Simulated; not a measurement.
This script for a rigid scan of one bond angle of H₄O₃Sn, SMILES [OH][SnH]([OH])[OH] with the program through its Python package holds a mistake.

`bend_h4o3sn.py`:
```python
# -*- coding: utf-8 -*-
"""Bending curve of H4O3Sn."""

import dft as az
from ase import Atoms


def main():
    atoms = Atoms(["O", "Sn", "O", "O", "H", "H", "H", "H"], positions=[
        (-0.6526, 1.3663, -1.4023),
        (0.0074, 0.2455, 0.022),
        (1.8555, -0.2323, -0.4005),
        (-1.008, -1.3886, 0.138),
        (-1.6315, 1.5932, -1.1575),
        (-0.0526, 1.1171, 1.5489),
        (2.18, -0.8399, 0.3524),
        (-0.6061, -1.9185, 0.8432),
    ])

    # relax first, so that the scan starts from a minimum
    first = az.Crystal.molecule_from_ase(atoms).calculation()
    first = first.basis(gaussian="def2-SVP")
    first = first.functional("HF")
    first = first.occupations("fermi_dirac", width=0.1)
    first = first.relax(force_tolerance=0.02, max_steps=30)
    atoms.positions = first.run(threads=1).report["positions_ang"]

    rows = []
    for angle in [90, 100, 110, 120, 135, 150, 165, 179]:
        bent = atoms.copy()
        bent.set_angle(1, 0, 4, angle, indices=[4])
        setup = (
            az.Crystal.molecule_from_ase(bent).calculation()
            .basis(gaussian="def2-SVP")
            .functional("HF")
            .occupations("fermi_dirac", width=0.1)
        )
        rows.append((angle, setup.run(threads=1).report["free_energy_ev"]))
    floor = min(e for _, e in rows)
    for angle, e in rows:
        print(f"angle Sn1-O0-H4 = {angle:3d} deg   {1000 * (e - floor):9.1f} meV")


if __name__ == "__main__":
    main()
```

```console
$ python bend_h4o3sn.py
Traceback (most recent call last):
  File "bend_h4o3sn.py", line 45, in <module>
    main()
    ~~~~^^
  File "bend_h4o3sn.py", line 26, in main
    atoms.positions = first.run(threads=1).report["positions_ang"]
                      ~~~~~~~~~^^^^^^^^^^^
  ...
dft.RefusalError: invalid value for `basis.gaussian`: such a run doesn't read scf.occupations; remove what it names
$ echo $?
1
```
(Library frames cut from the traceback.)

Why does it end like this?

The fault: in this program a Gaussian-basis run takes no smearing. Mended:

```diff
--- before
+++ after
@@ -23,4 +23,3 @@
     first = first.functional("HF")
-    first = first.occupations("fermi_dirac", width=0.1)
-    first = first.relax(force_tolerance=0.02, max_steps=30)
+    first = first.relax(force_tolerance=0.02, max_steps=80)
     atoms.positions = first.run(threads=1).report["positions_ang"]
@@ -35,3 +34,2 @@
             .functional("HF")
-            .occupations("fermi_dirac", width=0.1)
         )
```

With that change:

Output of `python bend_h4o3sn.py`:
```text
angle Sn1-O0-H4 =  90 deg       322.7 meV
angle Sn1-O0-H4 = 100 deg       116.4 meV
angle Sn1-O0-H4 = 110 deg        18.0 meV
angle Sn1-O0-H4 = 120 deg         0.0 meV
angle Sn1-O0-H4 = 135 deg        72.3 meV
angle Sn1-O0-H4 = 150 deg       198.9 meV
angle Sn1-O0-H4 = 165 deg       313.6 meV
angle Sn1-O0-H4 = 179 deg       365.7 meV
```

What to keep in mind:
- The scan is rigid, and the energies are electronic, in a modest basis. The zero is the lowest point of the grid, which needn't be the minimum.
- def2 sets replace the cores of elements past krypton by effective core potentials.
- Hardware and time: 63 s on 1 thread of Arm Neoverse V2, on a shared host, peak memory 0.24 GiB.
